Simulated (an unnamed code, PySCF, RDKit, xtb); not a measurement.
**CH7FN2Si: a search for the lowest isomer**

Task: start from the formula CH7FN2Si, draw up candidate structures, narrow them down in stages, and characterise the one that lies lowest at 400 K.

The funnel: GFN2-xTB relaxations, single points with a density functional, relaxations at PBE0-D3(BJ)/def2-SVP, harmonic vibrations, and a last energy at a higher level. All values are calculated.

4 further runs of the same task are left out: 4 set aside as unsound or not needed.

### Step 1. Candidates

All bonding patterns within simple valence rules are listed by program: one Lewis structure each, at most two rings and one unusual centre or charged pair. O–O, O–halogen and N–halogen bonds and N–N–N chains are not drawn. That gives 70 candidates.

c003 NN([SiH3])CF; c022 N[NH2+][SiH-]CF; c034 N[N@H+]([SiH2-])CF; c035 CN=[Si@H-]([NH3+])F; c037 N[C@H](F)[NH2+][SiH2-]; c050 N=[Si@H-]([NH3+])CF; c053 [NH-][NH2+]C[SiH2]F; c082 C[N@H+](N)[SiH-]F; c093 CN[NH2+][SiH-]F; c100 N[Si@H](F)[CH-][NH3+]; c105 FCN[NH2+][SiH2-]; c125 N[SiH2][C-]([NH3+])F; c132 [CH2-][NH2+][Si@H](N)F; c136 C[NH2+][N-][SiH2]F; c158 C[N@H+]([NH-])[SiH2]F; c171 N[Si@H-]([NH3+])=CF; c192 C[Si@H](F)[NH2+][NH-]; c216 N[C@H](F)N[SiH3]; c222 [NH3+][C-](F)N[SiH3]; c231 [NH3+][N-]C[SiH2]F; c233 CN[Si@H](N)F; c290 N[NH2+][C-](F)[SiH3]; c303 [NH-][NH2+][SiH2]CF; c306 C=[Si@H-](F)[NH2+]N; c326 C=[Si@-](N)([NH3+])F; c360 N[SiH](N)CF; c365 C[Si@H](F)NN; c382 [NH3+][SiH-]NCF; c403 NC[Si-]([NH3+])F; c424 NC[Si@H](N)F; c436 N[CH-][NH2+][SiH2]F; c445 CN[Si-]([NH3+])F; c470 N[C@H](F)[SiH-][NH3+]; c471 C[Si@-](=N)([NH3+])F; c493 N[N@H+]([SiH3])[CH-]F; c494 [NH3+][N-][C@H](F)[SiH3]; c523 N[C-](F)[NH2+][SiH3]; c541 [CH2-][NH2+]N[SiH2]F; c547 NNC[SiH2]F; c548 N[SiH2][C@H](N)F; and 30 more.

Candidates are built by distance geometry, with a force field where one applies, in up to four conformers (letters a to d).

### Step 2. Search with GFN2-xTB

All 126 starts are relaxed the same way. One of them, c587a (enumerated, embedded by distance geometry and MMFF94), in full:

File start.xyz:

```xyz
12
c587a
C      1.127009    -1.842394     0.993939
F     -0.183702    -0.937338    -3.782826
N      0.135582    -1.158026     0.146856
N      0.429003    -1.363497    -1.298040
Si    -0.674039    -0.526029    -2.251072
H      0.952078    -1.734756     2.043196
H      2.134819    -1.578902     0.745054
H      1.059085    -2.973275     0.796722
H      1.378833    -1.084361    -1.504362
H      0.320877    -2.346156    -1.491652
H     -2.043622    -1.007839    -2.069727
H     -0.489083     0.964872    -2.126825
```

Command:

```
$ xtb start.xyz --gfn 2 --opt
```

What it wrote, shortened:

```text
* xtb version 6.7.1
[...]
          :  # basis functions                  33          :
[...]
          :  # electrons                        32          :
[...]
          :  Hamiltonian                  GFN2-xTB          :
[...]
          :  net charge                          0          :
          :  unpaired electrons                  0          :
[...]
   *** convergence criteria satisfied after 12 iterations ***
[...]
   *** GEOMETRY OPTIMIZATION CONVERGED AFTER 47 ITERATIONS ***
[...]
   *** convergence criteria satisfied after 3 iterations ***
[...]
         ::                     SUMMARY                     ::
         :::::::::::::::::::::::::::::::::::::::::::::::::::::
         :: total energy             -18.065416247659 Eh    ::
         :: gradient norm              0.000438043334 Eh/a0 ::
         :: HOMO-LUMO gap              5.265884873966 eV    ::
         ::.................................................::
         :: SCC energy               -18.216842489799 Eh    ::
         :: -> isotropic ES            0.038248084242 Eh    ::
         :: -> anisotropic ES          0.003670230788 Eh    ::
         :: -> anisotropic XC          0.010628958637 Eh    ::
         :: -> dispersion             -0.006744067361 Eh    ::
         :: repulsion energy           0.151426242140 Eh    ::
         :: add. restraining           0.000000000000 Eh    ::
         :: total charge              -0.000000000000 e     ::
         :::::::::::::::::::::::::::::::::::::::::::::::::::::
[...]
        16        2.0000           -0.3658180              -9.9544 (HOMO)
        17                         -0.1723003              -4.6885 (LUMO)
[...]
          | TOTAL ENERGY              -18.065416247659 Eh   |
          | GRADIENT NORM               0.000438043334 Eh/α |
          | HOMO-LUMO GAP               5.265884873966 eV   |
           -------------------------------------------------
[...]
```

### Step 3. Distinct minima at GFN2-xTB

126 of the 126 relaxations converged; 12 ended on a minimum already found. 114 distinct structures remain, the lowest 22 here:

| label | start | SMILES after | spin | energy (kcal/mol) | note |
| --- | --- | --- | --- | --- | --- |
| c233a | drawn | CN[Si@H](N)F | singlet | 0.0 |  |
| c233b | drawn | CN[Si@H](N)F | singlet | 0.1 |  |
| c973a | drawn | C[Si](N)(N)F | singlet | 7.5 |  |
| c879a | drawn | NCN[SiH2]F | singlet | 11.1 |  |
| c879b | drawn | NCN[SiH2]F | singlet | 11.6 |  |
| c424b | drawn | NC[Si@H](N)F | singlet | 25.2 |  |
| c132a | drawn | NC[Si@H](N)F | singlet | 25.5 | bonds changed |
| c132b | drawn | NC[Si@H](N)F | singlet | 25.8 | bonds changed |
| c424a | drawn | NC[Si@H](N)F | singlet | 26.2 |  |
| c854b | drawn | CNN[SiH2]F | singlet | 26.8 |  |
| c864b | drawn | [CH3][NH2][SiH]([NH])[F] ‡ | singlet | 27.7 |  |
| c854a | drawn | CNN[SiH2]F | singlet | 28.4 |  |
| c606b | drawn | CN(N)[SiH2]F | singlet | 28.9 |  |
| c864a | drawn | [CH3][NH2][SiH]([NH])[F] ‡ | singlet | 29.2 |  |
| c158b | drawn | CNN[SiH2]F | singlet | 29.3 | bonds changed |
| c587a | drawn | CN(N)[SiH2]F | singlet | 29.6 | bonds changed |
| c035b | drawn | [CH3][N][SiH]([NH3])[F] ‡ | singlet | 33.0 |  |
| c035a | drawn | [CH3][N][SiH]([NH3])[F] ‡ | singlet | 33.6 |  |
| c922a | drawn | N[SiH2]NCF | singlet | 36.0 |  |
| c365b | drawn | C[Si@H](F)NN | singlet | 37.7 |  |
| c365a | drawn | C[Si@H](F)NN | singlet | 38.4 |  |
| c471a | drawn | [CH3][Si]([NH])([NH3])[F] ‡ | singlet | 38.9 |  |

‡ marks the bonded skeleton alone, with all bonds drawn single: no Lewis structure was assigned that passes a check against the bond lengths.

### Step 4. Single points on the low minima

A choice of the minima (the low ones first, few conformers of a pattern, up to a cap) and the lowest that fell apart get a single point at r2SCAN-D4/def2-SVP on the tight-binding geometry, and one at HF/STO-3G for comparison. The lowest singlets are also tried as triplets at the same geometry (label ending in t). Within 30 kcal/mol but not screened, among others: c132b, c424a, c158b. The first, c233a:

File input.yaml:

```yaml
crystal:
  periodic: [false, false, false]
  atoms:
    - {symbol: C, position_ang: [0.558008, -0.413902, 0.858449]}
    - {symbol: F, position_ang: [-1.535121, -1.961425, -0.894009]}
    - {symbol: N, position_ang: [0.767467, -0.750496, -0.530910]}
    - {symbol: "N", position_ang: [0.380734, -1.901500, -2.962967]}
    - {symbol: Si, position_ang: [0.028842, -2.089852, -1.297559]}
    - {symbol: H, position_ang: [-0.472918, -0.636299, 1.120251]}
    - {symbol: H, position_ang: [0.734899, 0.651858, 1.013540]}
    - {symbol: H, position_ang: [1.214278, -0.976115, 1.531605]}
    - {symbol: H, position_ang: [1.694004, -0.501944, -0.841133]}
    - {symbol: H, position_ang: [0.359779, -3.452622, -0.910078]}
    - {symbol: H, position_ang: [0.310773, -0.986745, -3.376988]}
    - {symbol: H, position_ang: [0.052326, -2.599826, -3.606269]}
basis:
  gaussian: {orbitals: def2-SVP}
hamiltonian: {xc: {name: r2SCAN}, dispersion: d4}
scf: {lower_state_search: off}
```

Command:

```
$ dft run input.yaml --threads 2 --pin off --max-ram 4350MiB --events-out events.jsonl --progress --plain --runs-dir runs
```

What it wrote, shortened:

```text
Warning: RAYON_NUM_THREADS=2 ignored (pool sized by the plan → 2); use --threads N
Functional definition: r2SCAN
  name "r2SCAN"
[...]
1252 factors; their error is unknown
[...]
mean field -14716.73635642 eV, -540.8300857362 hartree, gradient 6.1e-6 eV, S^2 0.000000; 0 other end points of the search recorded, 0 dependent functions left out
reference -14716.73636674 eV, -540.8300861154 hartree; 25, 25 occupied and 84, 84 virtual orbitals, 1252 factors
Total energy: -14716.79407284 eV, -540.8322067755 hartree
Checks for a lower state left out: stability, starts, cluster_reference, orbital_swaps, neighbouring_geometries, increment
```

Wall time 1.8 s (2 threads of Arm Neoverse V1, shared host).

Relative energies in kcal/mol, each column from its lowest structure that stays in one piece:

| label | SMILES | spin | GFN2-xTB | HF/STO-3G | r2SCAN-D4/def2-SVP |
| --- | --- | --- | --- | --- | --- |
| c973a | C[Si](N)(N)F | singlet | 7.5 | 0.0 | 0.0 |
| c233a | CN[Si@H](N)F | singlet | 0.0 | 15.3 | 19.5 |
| c233b | CN[Si@H](N)F | singlet | 0.1 | 15.9 | 19.6 |
| c132a | NC[Si@H](N)F | singlet | 25.5 | 30.4 | 39.0 |
| c424b | NC[Si@H](N)F | singlet | 25.2 | 32.7 | 39.8 |
| c879a | NCN[SiH2]F | singlet | 11.1 | 38.2 | 48.9 |
| c879b | NCN[SiH2]F | singlet | 11.6 | 38.7 | 49.1 |
| c445a | [CH3][NH][Si][F].[NH3] ‡ | singlet | 50.9 | 51.2 | 56.0 |
| c864a | [CH3][NH2][SiH]([NH])[F] ‡ | singlet | 29.2 | 110.6 | 61.0 |
| c864b | [CH3][NH2][SiH]([NH])[F] ‡ | singlet | 27.7 | 111.4 | 61.4 |
| c587a | CN(N)[SiH2]F | singlet | 29.6 | 50.0 | 73.1 |
| c606b | CN(N)[SiH2]F | singlet | 28.9 | 54.4 | 74.5 |
| c854a | CNN[SiH2]F | singlet | 28.4 | 53.9 | 76.0 |
| c854b | CNN[SiH2]F | singlet | 26.8 | 53.8 | 76.8 |
| c973at | C[Si](N)(N)F | triplet | – | – | 155.9 |
| c233at | CN[Si@H](N)F | triplet | – | – | 167.6 |

‡ marks the bonded skeleton alone, with all bonds drawn single: no Lewis structure was assigned that passes a check against the bond lengths.

Measured from c973a, GFN2-xTB misplaces c854b by 58 kcal/mol against r2SCAN-D4/def2-SVP, so minima dropped on its energies alone could hide the lowest isomer.

### Step 5. Relaxing the best candidates

3 candidates are relaxed at PBE0-D3(BJ)/def2-SVP (chosen among the lowest in one piece). The first, c973a:

File input.yaml:

```yaml
crystal:
  periodic: [false, false, false]
  atoms:
    - {symbol: C, position_ang: [-0.676792, 2.802870, -0.367321]}
    - {symbol: F, position_ang: [1.867845, 2.018251, 0.559730]}
    - {symbol: "N", position_ang: [-0.212637, 0.154195, 0.821686]}
    - {symbol: N, position_ang: [1.199667, 0.558146, -1.487763]}
    - {symbol: Si, position_ang: [0.538972, 1.371944, -0.125440]}
    - {symbol: H, position_ang: [-0.987933, 3.225544, 0.582872]}
    - {symbol: H, position_ang: [-0.224271, 3.603464, -0.945387]}
    - {symbol: H, position_ang: [-1.570718, 2.481071, -0.891798]}
    - {symbol: H, position_ang: [0.292414, -0.699479, 0.990746]}
    - {symbol: H, position_ang: [-0.745222, 0.414874, 1.634483]}
    - {symbol: H, position_ang: [0.582113, 0.061702, -2.105841]}
    - {symbol: H, position_ang: [1.924449, 1.021460, -2.009910]}
basis:
  gaussian:
    orbitals: def2-SVP
scf:
  lower_state_search: "off"
relax:
  f_tol: 0.003
hamiltonian:
  xc: {name: PBE0}
  dispersion: d3bj
```

Command:

```
$ dft run input.yaml --threads 2 --pin off --max-ram 4350MiB --events-out events.jsonl --progress --plain --runs-dir runs
```

What it wrote, shortened:

```text
Warning: RAYON_NUM_THREADS=2 ignored (pool sized by the plan → 2); use --threads N
[...]
Functional definition: PBE0
  name "PBE0"
[...]
1171 factors; integrals over basis functions are off by at most 3.8e-4 eV
[...]
mean field -14711.11266154 eV, -540.6234187613 hartree, gradient 2.2e-6 eV, S^2 0.000000; 0 other end points of the search recorded, 0 dependent functions left out
[...]
Atom 8 at     0.295506    -0.690791     1.025476 Å, force    -0.000137     0.000171    -0.000178 eV/Å
Atom 9 at    -0.842287     0.414482     1.571162 Å, force    -0.000135     0.000365    -0.000022 eV/Å
Atom 10 at     0.592669     0.006907    -2.095628 Å, force     0.000304     0.000197     0.000090 eV/Å
Atom 11 at     1.936821     1.013464    -2.044028 Å, force    -0.000559    -0.000071     0.000446 eV/Å
Dipole moment:    -0.310736    -0.199727    -0.169527 e Å
Checks for a lower state left out: stability, starts, cluster_reference, orbital_swaps, neighbouring_geometries, increment
```

Run time: 23 s. Hardware: 2 threads of Arm Neoverse V1, shared host.

Energy change by step (eV): 0.0000, -0.0360, -0.0408, -0.0281, -0.0436, -0.0436, -0.0440, -0.0441, -0.0441, -0.0441.

After the run. Bond lengths: C1–Si5 1.863 Å, F2–Si5 1.637 Å, N3–Si5 1.710 Å, N4–Si5 1.715 Å, C1–H6 1.102 Å, C1–H7 1.101 Å, C1–H8 1.101 Å, N3–H9 1.013 Å, N3–H10 1.013 Å, N4–H11 1.012 Å, N4–H12 1.012 Å. Some angles: C1–Si5–F2 105.0°, C1–Si5–N3 108.4°, C1–Si5–N4 118.9°, F2–Si5–N3 114.7°, F2–Si5–N4 103.1°, N3–Si5–N4 107.0°, Si5–C1–H6 111.3°, Si5–C1–H7 110.4°, Si5–C1–H8 111.4°, Si5–N3–H9 120.1°.

### Step 6. After refinement

| label | spin | r2SCAN-D4/def2-SVP (kcal/mol) | PBE0-D3(BJ)/def2-SVP, relaxed (kcal/mol) | time |
| --- | --- | --- | --- | --- |
| c973a | singlet | 0.0 | 0.0 | 23 s |
| c233a | singlet | 19.5 | 18.0 | 25 s |
| c233b | singlet | 19.6 | 18.1 | 26 s |

c973a: Bond lengths: C1–Si5 1.863 Å, F2–Si5 1.637 Å, N3–Si5 1.710 Å, N4–Si5 1.715 Å, C1–H6 1.102 Å, C1–H7 1.101 Å, C1–H8 1.101 Å, N3–H9 1.013 Å, N3–H10 1.013 Å, N4–H11 1.012 Å, N4–H12 1.012 Å. Some angles: C1–Si5–F2 105.0°, C1–Si5–N3 108.4°, C1–Si5–N4 118.9°, F2–Si5–N3 114.7°, F2–Si5–N4 103.1°, N3–Si5–N4 107.0°, Si5–C1–H6 111.3°, Si5–C1–H7 110.4°, Si5–C1–H8 111.4°, Si5–N3–H9 120.1°.

c233a: Bond lengths: C1–N3 1.443 Å, F2–Si5 1.634 Å, N3–Si5 1.711 Å, N4–Si5 1.706 Å, C1–H6 1.099 Å, C1–H7 1.104 Å, C1–H8 1.106 Å, N3–H9 1.013 Å, Si5–H10 1.488 Å, N4–H11 1.013 Å, N4–H12 1.013 Å. Some angles: C1–N3–Si5 126.3°, F2–Si5–N3 103.8°, F2–Si5–N4 116.2°, N3–Si5–N4 107.5°, C1–N3–H9 114.9°, Si5–N3–H9 117.3°, N3–C1–H6 109.3°, N3–C1–H7 111.7°, N3–C1–H8 113.5°, F2–Si5–H10 103.9°.

c233b: Bond lengths: C1–N3 1.442 Å, F2–Si5 1.633 Å, N3–Si5 1.705 Å, N4–Si5 1.712 Å, C1–H6 1.106 Å, C1–H7 1.104 Å, C1–H8 1.101 Å, N3–H9 1.015 Å, Si5–H10 1.489 Å, N4–H11 1.012 Å, N4–H12 1.013 Å. Some angles: C1–N3–Si5 126.7°, F2–Si5–N3 116.0°, F2–Si5–N4 103.2°, N3–Si5–N4 107.6°, C1–N3–H9 114.7°, Si5–N3–H9 117.0°, N3–C1–H6 113.4°, N3–C1–H7 111.9°, N3–C1–H8 109.7°, F2–Si5–H10 104.2°.

### Step 7. Vibrations and thermal terms

The lowest few in one piece go on as finalists. Harmonic vibrations at PBE0-D3(BJ)/def2-SVP test each finalist and give the zero-point energy and the thermal terms. The first, c973a:

File input.yaml:

```yaml
crystal:
  periodic: [false, false, false]
  atoms:
    - symbol: C
      position_ang: [-0.660538, 2.783960, -0.346686]
    - symbol: F
      position_ang: [1.874208, 2.069137, 0.542534]
    - symbol: "N"
      position_ang: [-0.193440, 0.175444, 0.831493]
    - symbol: N
      position_ang: [1.173785, 0.603027, -1.520515]
    - symbol: Si
      position_ang: [0.547185, 1.382595, -0.127279]
    - symbol: H
      position_ang: [-0.964572, 3.206285, 0.624469]
    - symbol: H
      position_ang: [-0.203477, 3.597205, -0.930990]
    - symbol: H
      position_ang: [-1.567974, 2.452326, -0.873952]
    - symbol: H
      position_ang: [0.295506, -0.690791, 1.025476]
    - symbol: H
      position_ang: [-0.842287, 0.414482, 1.571162]
    - symbol: H
      position_ang: [0.592669, 0.006907, -2.095628]
    - symbol: H
      position_ang: [1.936821, 1.013464, -2.044028]
basis:
  gaussian:
    orbitals: def2-SVP
scf:
  lower_state_search: "off"
phonons: {}
hamiltonian:
  xc: pbe0
  dispersion: d3bj
```

Command:

```
$ dft run input.yaml --threads 2 --pin off --max-ram 4350MiB --events-out events.jsonl --progress --plain --runs-dir runs
```

What it wrote, shortened:

```text
Warning: RAYON_NUM_THREADS=2 ignored (pool sized by the plan → 2); use --threads N
[... 2 set-up lines as earlier in the session ...]
[...]
1170 factors; integrals over basis functions are off by at most 3.8e-4 eV
[...]
mean field -14711.15631488 eV, -540.6250229919 hartree, gradient 2.0e-6 eV, S^2 0.000000; 0 other end points of the search recorded, 0 dependent functions left out
[...]
Atom 11 at     1.936821     1.013464    -2.044028 Å, force    -0.000510    -0.000111     0.000442 eV/Å
Dipole moment:    -0.310738    -0.199725    -0.169532 e Å
Vibrations: 141.50 187.21 195.51 231.58 272.87 301.07 310.34 343.19 382.72 426.24 668.22 730.28 761.82 792.20 811.12 865.06 935.83 965.22 1272.49 1428.27 1430.19 1531.42 1538.69 3060.22 3160.56 3169.72 3621.66 3633.66 3725.02 3737.89 cm⁻¹, zero-point energy 2.518848 eV
Checks for a lower state left out: stability, starts, cluster_reference, orbital_swaps, neighbouring_geometries, increment
```

Run time: 2.3 min. Hardware: 2 threads of Arm Neoverse V1, shared host.

### Step 8. Thermal terms of the finalists

At 400 K and 1 atm, ideal gas, rigid rotor and harmonic oscillator:

| label | SMILES | spin | point group | lowest mode (cm⁻¹) | zero-point (kcal/mol) | G − E (kcal/mol) |
| --- | --- | --- | --- | --- | --- | --- |
| c973a | C[Si](N)(N)F | singlet | C1 | 142 | 58.1 | 29.0 |
| c233a | CN[Si@H](N)F | singlet | C1 | 97 | 58.6 | 29.7 |
| c233b | CN[Si@H](N)F | singlet | C1 | 98 | 58.6 | 29.6 |

Chiral structures get −RT ln 2 for their mirror image.

### Step 9. The final energy

Single points at CCSD(T)/def2-SVP + MP2/def2-TZVPP - MP2/def2-SVP on the refined geometries decide the order.

c973a, CCSD(T)/def2-SVP:

File input.yaml:

```yaml
crystal:
  periodic: [false, false, false]
  atoms:
    - {symbol: C, position_ang: [-0.660538, 2.783960, -0.346686]}
    - {symbol: F, position_ang: [1.874208, 2.069137, 0.542534]}
    - {symbol: N, position_ang: [-0.193440, 0.175444, 0.831493]}
    - {symbol: "N", position_ang: [1.173785, 0.603027, -1.520515]}
    - {symbol: Si, position_ang: [0.547185, 1.382595, -0.127279]}
    - {symbol: H, position_ang: [-0.964572, 3.206285, 0.624469]}
    - {symbol: H, position_ang: [-0.203477, 3.597205, -0.930990]}
    - {symbol: H, position_ang: [-1.567974, 2.452326, -0.873952]}
    - {symbol: H, position_ang: [0.295506, -0.690791, 1.025476]}
    - {symbol: H, position_ang: [-0.842287, 0.414482, 1.571162]}
    - {symbol: H, position_ang: [0.592669, 0.006907, -2.095628]}
    - {symbol: H, position_ang: [1.936821, 1.013464, -2.044028]}
basis:
  gaussian:
    orbitals: def2-SVP
correlation:
  method: ccsd_t
  frozen_orbitals: {Si: 5, H: 0, F: 1, "N": 1, C: 1}
```

Command:

```
$ dft run input.yaml --threads 2 --pin off --max-ram 4350MiB --events-out events.jsonl --progress --plain --runs-dir runs
```

What it wrote, shortened:

```text
Warning: RAYON_NUM_THREADS=2 ignored (pool sized by the plan → 2); use --threads N
Functional definition: HF
  name "HF"
[...]
1092 factors; integrals over basis functions are off by at most 1.0e-3 eV
[...]
mean field -14669.06305457 eV, -539.0781242074 hartree, gradient 1.4e-6 eV, S^2 0.000000; 0 other end points of the search recorded, 0 dependent functions left out
9 core orbitals not correlated: weight in the atoms' cores, before any rotation towards them, 1.000 or more for the frozen orbitals, at most 0.000 for the correlated occupied ones
reference -14669.06305457 eV, -539.0781242074 hartree; 16, 16 occupied and 84, 84 virtual orbitals, 1092 factors
second order -20.84195816 eV of doubles, -0.00000000 eV of singles
cycle   1  -21.51243891 eV  change   -6.7e-1 eV  update   8.9e-2
[...]
cycle   8  -22.06349882 eV  change    3.3e-5 eV  update   3.0e-5
perturbative correction -0.49664514 eV, -0.0182513723 hartree
Total energy: -14691.62319854 eV, -539.9071942063 hartree
```

Run time: 12 s. Hardware: 2 threads of Arm Neoverse V1, shared host.

### Step 10. c973a at MP2/def2-TZVPP

Edit input.yaml of step 9 so:

```diff
@@ -5,3 +5,3 @@
     - {symbol: F, position_ang: [1.874208, 2.069137, 0.542534]}
-    - {symbol: N, position_ang: [-0.193440, 0.175444, 0.831493]}
+    - {symbol: "N", position_ang: [-0.193440, 0.175444, 0.831493]}
     - {symbol: "N", position_ang: [1.173785, 0.603027, -1.520515]}
@@ -17,5 +17,5 @@
   gaussian:
-    orbitals: def2-SVP
+    orbitals: def2-TZVPP
 correlation:
-  method: ccsd_t
+  method: mp2
   frozen_orbitals: {Si: 5, H: 0, F: 1, "N": 1, C: 1}
```

Command:

```
$ dft run input.yaml --threads 2 --pin off --max-ram 4350MiB --events-out events.jsonl --progress --plain --runs-dir runs
```

What it wrote, shortened:

```text
Warning: RAYON_NUM_THREADS=2 ignored (pool sized by the plan → 2); use --threads N
[... 2 set-up lines as earlier in the session ...]
[...]
1550 factors; integrals over basis functions are off by at most 9.5e-4 eV
[...]
mean field -14680.59076412 eV, -539.5017597197 hartree, gradient 1.2e-6 eV, S^2 0.000000; 0 other end points of the search recorded, 0 dependent functions left out
9 core orbitals not correlated: weight in the atoms' cores, before any rotation towards them, 1.000 or more for the frozen orbitals, at most 0.000 for the correlated occupied ones
reference -14680.59076412 eV, -539.5017597197 hartree; 16, 16 occupied and 239, 239 virtual orbitals, 1550 factors
second order -26.62621676 eV of doubles, -0.00000000 eV of singles
Total energy: -14707.21698088 eV, -540.4802551377 hartree
```

It took 6.6 s on 2 threads of Arm Neoverse V1, shared host; peak memory 0.64 GiB.

[end of part 1 of 2]
